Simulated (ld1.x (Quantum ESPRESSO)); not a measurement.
# Zinc: generating and testing a TM potential, part 2 of 2

Task: generate the file, and judge it by its errors in other configurations, its logarithmic derivatives, its ghosts and its cutoff.

ld1.x (Quantum ESPRESSO) 7.5; LDA (PW92), scalar-relativistic. Step numbers count through all parts.

## (3) Testing the new file in other configurations

Zn.test.in reads:

```
 &input
   title='Zn', zed=30., rel=1, dft='PW', iswitch=2,
   config='[Ar] 3d10 4s1 4p1'
 /
 &test
   file_pseudo='Zn.UPF', nconf=10,
   configts(1)='3s2 3p6 3d10 4s1 4p1',
   configts(2)='3s2 3p6 3d10 4s2 4p0',
   configts(3)='3s2 3p6 3d10 4s1 4p0',
   configts(4)='3s2 3p6 3d10 4s0 4p0',
   configts(5)='3s2 3p6 3d9 4s2 4p1',
   configts(6)='3s2 3p6 3d10 4s0 4p1',
   configts(7)='3s2 3p6 3d8 4s0 4p0',
   configts(8)='3s2 3p6 3d10 4s1.5 4p0',
   configts(9)='3s2 3p6 3d10 4s1 4p1', lsdts(9)=1,
   configts(10)='3s2 3p6 3d10 4s1 4p0', lsdts(10)=1
 /
```

Run with:

```
$ ld1.x < Zn.test.in > Zn.test.out
```

Zn.test.out, the pseudopotential blocks, each with the warnings that came before it:

```text
     Warning: n=1, l=0 expected 0 nodes, found 1
     Warning: n=2, l=1 expected 0 nodes, found 1
     ---------------------- Testing the pseudopotential ----------------------

     Zn
     scalar relativistic calculation

     atomic number is 30.00   valence charge is 20.00
     dft =PW   lsd =0 sic =0 latt =0  beta=0.20 tr2=1.0E-14
     mesh =1201 r(mesh) =  99.36527 xmin = -7.00 dx = 0.01250

     n l     nl             e AE (Ry)        e PS (Ry)    De AE-PS (Ry)
     1 0     3S   1( 2.00)       -9.61688       -9.61691        0.00003
     2 1     3P   1( 6.00)       -6.28304       -6.28316        0.00012
     3 2     3D   1(10.00)       -0.92595       -0.92595        0.00000
     2 0     4S   1( 1.00)       -0.56160       -0.55515       -0.00645  !
     3 1     4P   1( 1.00)       -0.16565       -0.14752       -0.01814  !

     eps = 8.0E-15  iter = 24

     Etot =   -3586.259154 Ry,   -1793.129577 Ha,  -48793.541509 eV
     Etotps =  -442.128628 Ry,    -221.064314 Ha,   -6015.466427 eV

     Ekin =     236.269040 Ry,     118.134520 Ha,    3214.604058 eV
     Encl =   -1082.859442 Ry,    -541.429721 Ha,  -14733.053265 eV
     Ehrt =     385.958129 Ry,     192.979065 Ha,    5251.227864 eV
     Ecxc =     -42.228552 Ry,     -21.114276 Ha,    -574.548718 eV
     (Ecc =      -1.130802 Ry,      -0.565401 Ha,     -15.385349 eV)
     Epseu=      60.732197 Ry,      30.366098 Ha,     826.303633 eV

     ---------------------- End of pseudopotential test ----------------------

     ---------------------- Testing the pseudopotential ----------------------

     Zn
     [...]
     n l     nl             e AE (Ry)        e PS (Ry)    De AE-PS (Ry)
     1 0     3S   1( 2.00)       -9.45391       -9.42498       -0.02893  !
     2 1     3P   1( 6.00)       -6.11975       -6.09242       -0.02733  !
     3 2     3D   1(10.00)       -0.76619       -0.74199       -0.02420  !
     2 0     4S   1( 2.00)       -0.45713       -0.43673       -0.02040  !
     3 1     4P   1( 0.00)       -0.09037       -0.07890       -0.01147  !

     eps = 4.5E-15  iter = 32

     Etot =   -3586.640087 Ry,   -1793.320044 Ha,  -48798.724372 eV
     Etotps =  -442.512228 Ry,    -221.256114 Ha,   -6020.685576 eV
     dEtot_ae =      -0.380933 Ry
     dEtot_ps =      -0.383600 Ry,   Delta E=       0.002667 Ry

     [...]
     ---------------------- End of pseudopotential test ----------------------

     ---------------------- Testing the pseudopotential ----------------------

     Zn
     [...]
     n l     nl             e AE (Ry)        e PS (Ry)    De AE-PS (Ry)
     1 0     3S   1( 2.00)      -10.17069      -10.15058       -0.02011  !
     2 1     3P   1( 6.00)       -6.83736       -6.81738       -0.01998  !
     3 2     3D   1(10.00)       -1.47890       -1.46041       -0.01849  !
     2 0     4S   1( 1.00)       -1.05408       -1.04769       -0.00639  !
     3 1     4P   1( 0.00)       -0.58749       -0.57431       -0.01319  !

     eps = 8.8E-16  iter = 20

     Etot =   -3585.891572 Ry,   -1792.945786 Ha,  -48788.540306 eV
     Etotps =  -441.778446 Ry,    -220.889223 Ha,   -6010.701959 eV
     dEtot_ae =       0.367582 Ry
     dEtot_ps =       0.350182 Ry,   Delta E=       0.017400 Ry

     [...]
     ---------------------- End of pseudopotential test ----------------------

     ---------------------- Testing the pseudopotential ----------------------

     Zn
     [...]
     n l     nl             e AE (Ry)        e PS (Ry)    De AE-PS (Ry)
     1 0     3S   1( 2.00)      -10.99570      -11.00688        0.01118  !
     2 1     3P   1( 6.00)       -7.66308       -7.67151        0.00842  !
     3 2     3D   1(10.00)       -2.29510       -2.30082        0.00573  !
     2 0     4S   1( 0.00)       -1.70795       -1.74633        0.03838  !
     3 1     4P   1( 0.00)       -1.15337       -1.17280        0.01943  !

     eps = 1.8E-16  iter = 20

     Etot =   -3584.512505 Ry,   -1792.256252 Ha,  -48769.777135 eV
     Etotps =  -440.387829 Ry,    -220.193915 Ha,   -5991.781657 eV
     dEtot_ae =       1.746649 Ry
     dEtot_ps =       1.740798 Ry,   Delta E=       0.005851 Ry

     [...]
     ---------------------- End of pseudopotential test ----------------------

     ---------------------- Testing the pseudopotential ----------------------

     Zn
     [...]
     n l     nl             e AE (Ry)        e PS (Ry)    De AE-PS (Ry)
     1 0     3S   1( 2.00)      -10.11106      -10.08637       -0.02469  !
     2 1     3P   1( 6.00)       -6.76460       -6.74345       -0.02115  !
     3 2     3D   1( 9.00)       -1.35579       -1.33172       -0.02407  !
     2 0     4S   1( 2.00)       -0.65185       -0.64824       -0.00361
     3 1     4P   1( 1.00)       -0.20160       -0.17121       -0.03039  !

     eps = 9.1E-15  iter = 28

     Etot =   -3585.731283 Ry,   -1792.865641 Ha,  -48786.359456 eV
     Etotps =  -441.604327 Ry,    -220.802164 Ha,   -6008.332955 eV
     dEtot_ae =       0.527871 Ry
     dEtot_ps =       0.524300 Ry,   Delta E=       0.003571 Ry

     [...]
     ---------------------- End of pseudopotential test ----------------------

     ---------------------- Testing the pseudopotential ----------------------

     Zn
     [...]
     n l     nl             e AE (Ry)        e PS (Ry)    De AE-PS (Ry)
     1 0     3S   1( 2.00)      -10.30475      -10.33020        0.02545  !
     2 1     3P   1( 6.00)       -6.97147       -6.99468        0.02321  !
     3 2     3D   1(10.00)       -1.60866       -1.62709        0.01842  !
     2 0     4S   1( 0.00)       -1.13663       -1.14733        0.01070  !
     3 1     4P   1( 1.00)       -0.65773       -0.64067       -0.01706  !

     eps = 1.3E-15  iter = 26

     Etot =   -3585.419453 Ry,   -1792.709726 Ha,  -48782.116793 eV
     Etotps =  -441.288422 Ry,    -220.644211 Ha,   -6004.034845 eV
     dEtot_ae =       0.839701 Ry
     dEtot_ps =       0.840206 Ry,   Delta E=      -0.000505 Ry

     [...]
     ---------------------- End of pseudopotential test ----------------------

     ---------------------- Testing the pseudopotential ----------------------

     Zn
     [...]
     n l     nl             e AE (Ry)        e PS (Ry)    De AE-PS (Ry)
     1 0     3S   1( 2.00)      -14.27301      -14.32929        0.05628  !
     2 1     3P   1( 6.00)      -10.90717      -10.95795        0.05078  !
     3 2     3D   1( 8.00)       -5.41533       -5.42555        0.01022  !
     2 0     4S   1( 0.00)       -3.64154       -3.85344        0.21190  !
     3 1     4P   1( 0.00)       -2.87509       -2.85804       -0.01705  !

     eps = 7.8E-15  iter = 23

     Etot =   -3576.938342 Ry,   -1788.469171 Ha,  -48666.725407 eV
     Etotps =  -432.787591 Ry,    -216.393796 Ha,   -5888.375156 eV
     dEtot_ae =       9.320812 Ry
     dEtot_ps =       9.341036 Ry,   Delta E=      -0.020225 Ry

     [...]
     ---------------------- End of pseudopotential test ----------------------

     ---------------------- Testing the pseudopotential ----------------------

     Zn
     [...]
     n l     nl             e AE (Ry)        e PS (Ry)    De AE-PS (Ry)
     1 0     3S   1( 2.00)       -9.79649       -9.76996       -0.02653  !
     2 1     3P   1( 6.00)       -6.46274       -6.43722       -0.02552  !
     3 2     3D   1(10.00)       -1.10725       -1.08428       -0.02296  !
     2 0     4S   1( 1.50)       -0.74510       -0.72959       -0.01551  !
     3 1     4P   1( 0.00)       -0.32476       -0.31001       -0.01475  !

     eps = 9.0E-15  iter = 21

     Etot =   -3586.340570 Ry,   -1793.170285 Ha,  -48794.649228 eV
     Etotps =  -442.221802 Ry,    -221.110901 Ha,   -6016.734126 eV
     dEtot_ae =      -0.081416 Ry
     dEtot_ps =      -0.093174 Ry,   Delta E=       0.011758 Ry

     [...]
     ---------------------- End of pseudopotential test ----------------------

     ---------------------- Testing the pseudopotential ----------------------

     Zn
     [...]
     n l     nl             e AE (Ry)        e PS (Ry)    De AE-PS (Ry)
     1 0     3S   1( 1.00)       -9.59704       -9.60619        0.00915  !
     2 1     3P   1( 3.00)       -6.26411       -6.27179        0.00768  !
     3 2     3D   1( 5.00)       -0.91408       -0.91838        0.00430
     2 0     4S   1( 1.00)       -0.59275       -0.57920       -0.01356  !
     3 1     4P   1( 1.00)       -0.19117       -0.16643       -0.02474  !
     1 0     3S   2( 1.00)       -9.59542       -9.59752        0.00210
     2 1     3P   2( 3.00)       -6.26072       -6.26443        0.00371
     3 2     3D   2( 5.00)       -0.89642       -0.90333        0.00690  !
     2 0     4S   2( 0.00)       -0.48400       -0.50185        0.01785  !
     3 1     4P   2( 0.00)       -0.10232       -0.10861        0.00629  !

     eps = 4.6E-15  iter = 21

     Etot =   -3586.307152 Ry,   -1793.153576 Ha,  -48794.194553 eV
     Etotps =  -442.162350 Ry,    -221.081175 Ha,   -6015.925247 eV
     dEtot_ae =      -0.047998 Ry
     dEtot_ps =      -0.033723 Ry,   Delta E=      -0.014275 Ry

     [...]
     ---------------------- End of pseudopotential test ----------------------

     ---------------------- Testing the pseudopotential ----------------------

     Zn
     [...]
     n l     nl             e AE (Ry)        e PS (Ry)    De AE-PS (Ry)
     1 0     3S   1( 1.00)      -10.16751      -10.15206       -0.01546  !
     2 1     3P   1( 3.00)       -6.83497       -6.81803       -0.01694  !
     3 2     3D   1( 5.00)       -1.48199       -1.46371       -0.01829  !
     2 0     4S   1( 1.00)       -1.08654       -1.07186       -0.01468  !
     3 1     4P   1( 0.00)       -0.61514       -0.59224       -0.02290  !
     1 0     3S   2( 1.00)      -10.16550      -10.14236       -0.02314  !
     2 1     3P   2( 3.00)       -6.83144       -6.81008       -0.02136  !
     3 2     3D   2( 5.00)       -1.46724       -1.45056       -0.01668  !
     2 0     4S   2( 0.00)       -1.00705       -1.01669        0.00965  !
     3 1     4P   2( 0.00)       -0.54592       -0.55175        0.00583  !

     eps = 8.3E-15  iter = 29

     Etot =   -3585.911117 Ry,   -1792.955558 Ha,  -48788.806221 eV
     Etotps =  -441.792183 Ry,    -220.896092 Ha,   -6010.888867 eV
     dEtot_ae =       0.348037 Ry
     dEtot_ps =       0.336444 Ry,   Delta E=       0.011593 Ry

     [...]
     ---------------------- End of pseudopotential test ----------------------
```

Energies count from the reference configuration 3s2 3p6 3d10 4s1 4p1; the error is all-electron less pseudo. Spin-polarised rows fill open shells by Hund's rule and count from the unpolarised reference.

| valence configuration | charge | ΔE all-electron (eV) | error AE − PS (meV) |
| --- | --- | --- | --- |
| 3s2 3p6 3d10 4s2 4p0 | 0 | -5.183 | +36 |
| 3s2 3p6 3d10 4s1 4p0 | +1 | 5.001 | +237 |
| 3s2 3p6 3d10 4s0 4p0 | +2 | 23.764 | +80 |
| 3s2 3p6 3d9 4s2 4p1 | 0 | 7.182 | +49 |
| 3s2 3p6 3d10 4s0 4p1 | +1 | 11.425 | -6.9 |
| 3s2 3p6 3d8 4s0 4p0 | +4 | 126.816 | -275 |
| 3s2 3p6 3d10 4s1.5 4p0 | +0.5 | -1.108 | +160 |
| 3s2 3p6 3d10 4s1 4p1 (spin-polarised) | 0 | -0.653 | -194 |
| 3s2 3p6 3d10 4s1 4p0 (spin-polarised) | +1 | 4.735 | +158 |

## (4) Scattering by logarithmic derivatives

Taken from the files of the generation run. The phase is arctan(r·u′/u) with u = r·R, unwrapped, with energies in Ry. A pole is an energy at which the radial function vanishes at the test radius. The pseudo phase is shifted by a multiple of π to meet the all-electron one at the reference energy. Levels narrower than the energy grid can be missing from the poles. The last column is the largest difference on the grid between −1 and +1 Ry.

```tsv
channel	radius (bohr)	reference (Ry)	poles AE	poles PS	window around the reference with phases within 0.05 rad (Ry)	largest difference near zero (rad)
s	1.56	-9.62	-9.43	-9.43, 3.78	below 0.1	0.313
p	1.56	-6.28	-5.98	-5.97	below -0.6	0.134
d	1.56	-0.93	-0.21	-0.17	below 1.7	0.032
```

Phases (rad) along the scan:

```
E (Ry)    s AE    s PS    d AE    d PS
-12.00   1.340   1.342   1.387   1.388
-11.52   1.325   1.328   1.383   1.385
-11.04   1.302   1.306   1.379   1.381
-10.56   1.258   1.262   1.375   1.377
-10.08   1.089   1.096   1.370   1.372
 -9.60  -1.379  -1.379   1.365   1.367
 -9.12  -1.677  -1.674   1.360   1.362
 -8.64  -1.734  -1.731   1.354   1.357
 -8.16  -1.763  -1.758   1.347   1.351
 -7.68  -1.782  -1.777   1.340   1.344
 -7.20  -1.799  -1.793   1.332   1.336
 -6.72  -1.814  -1.807   1.323   1.328
 -6.24  -1.829  -1.821   1.313   1.318
 -5.76  -1.845  -1.836   1.302   1.308
 -5.28  -1.862  -1.852   1.289   1.295
 -4.80  -1.880  -1.869   1.273   1.280
 -4.32  -1.901  -1.888   1.253   1.261
 -3.84  -1.926  -1.910   1.228   1.238
 -3.36  -1.954  -1.936   1.195   1.206
 -2.88  -1.988  -1.968   1.146   1.160
 -2.40  -2.030  -2.007   1.065   1.083
 -1.92  -2.082  -2.057   0.899   0.922
 -1.44  -2.150  -2.123   0.380   0.408
 -0.96  -2.240  -2.216  -0.936  -0.936
 -0.48  -2.365  -2.354  -1.457  -1.449
  0.00  -2.542  -2.575  -1.630  -1.614
  0.48  -2.793  -2.935  -1.721  -1.698
  0.96  -3.124  -3.437  -1.785  -1.754
  1.44  -3.486  -3.905  -1.840  -1.798
  1.92  -3.797  -4.217  -1.894  -1.839
  2.40  -4.027  -4.412  -1.953  -1.878
  2.88  -4.189  -4.543  -2.022  -1.920
  3.36  -4.303  -4.641  -2.109  -1.968
  3.84  -4.387  -4.721  -2.228  -2.023
  4.32  -4.450  -4.795  -2.397  -2.091
  4.80  -4.500  -4.870  -2.647  -2.177
```

## (5) Plane-wave convergence, by spherical Bessel functions

This step uses the generator's waves and projectors in a separate script. Basis: spherical Bessel functions vanishing at 20 bohr, q² up to the cutoff; potential fixed at the reference.

All-electron valence levels (Ry): 3s -9.6169, 4s -0.5616, 3p -6.2830, 4p -0.1656, 3d -0.9260. The lowest levels of each channel (Ry) by cutoff; the last column sums, over occupied levels, occupation times the distance from the level at 400 Ry. A positive value at high cutoff is not a bound level.

```
cutoff (Ry)     s #1     s #2     p #1     p #2     d #1    f #1  Σ f·Δε (mRy)
          8  -7.4684  -0.3671  -1.2554  -0.0345   0.0395  0.0976       44418.2
         25  -9.4537  -0.5081  -4.5356  -0.1120   0.0389  0.0976       20541.5
         50  -9.5103  -0.5358  -6.0664  -0.1389  -0.0211  0.0976       10589.5
        100  -9.6078  -0.5530  -6.2803  -0.1474  -0.8898  0.0976         398.5
        180  -9.6154  -0.5550  -6.2828  -0.1475  -0.9255  0.0976           9.1
        300  -9.6168  -0.5551  -6.2831  -0.1475  -0.9259  0.0976           0.3
        400  -9.6169  -0.5552  -6.2831  -0.1475  -0.9259  0.0976           0.0
```

The sum stays within 10 mRy from 180 Ry and within 1 mRy from 300 Ry. The sum leaves out empty levels, which can need more. Ghost test: no level below the all-electron spectrum of its channel (s, p, d, f tested).

## (6) Summary of results

The summary covers parts 1 to 2.

```
                                                quantity                              value
               cutoffs for 10 and 1 mRy, occupied levels                  180 Ry and 300 Ry
                                            bound ghosts                         none found
                       largest miss of a reference level                       247 meV (4p)
         largest test error (AE − PS), unpolarised tests  -275 meV, for 3s2 3p6 3d8 4s0 4p0
largest phase difference near zero energy, channels read                          0.313 rad
```

What this shows: Already in the reference configuration the 4p level is off by 247 meV; it has no partial wave or projector of its own. By total energies transferability is fair for so large an energy: the largest error is 275 meV on 126.8 eV, for 3s2 3p6 3d8 4s0 4p0. That test lies far up in energy; among those under 40 eV, nearer to bonding, the largest error is 237 meV. It counts as very hard, with 180 Ry needed at the looser tolerance. The slowest occupied level is 3s: taken alone it needs 200 Ry to come within 1 mRy, against 160 Ry for 3p. It is free of bound ghosts as far as tested. Of the channels read, s scatters worst near zero energy, by up to 0.31 rad. All of this concerns the isolated atom, not yet a solid.

The calculation behind this needed 2.1 s of wall time on one thread of Arm Neoverse V1. The machine was shared with other jobs, which can slow a run.
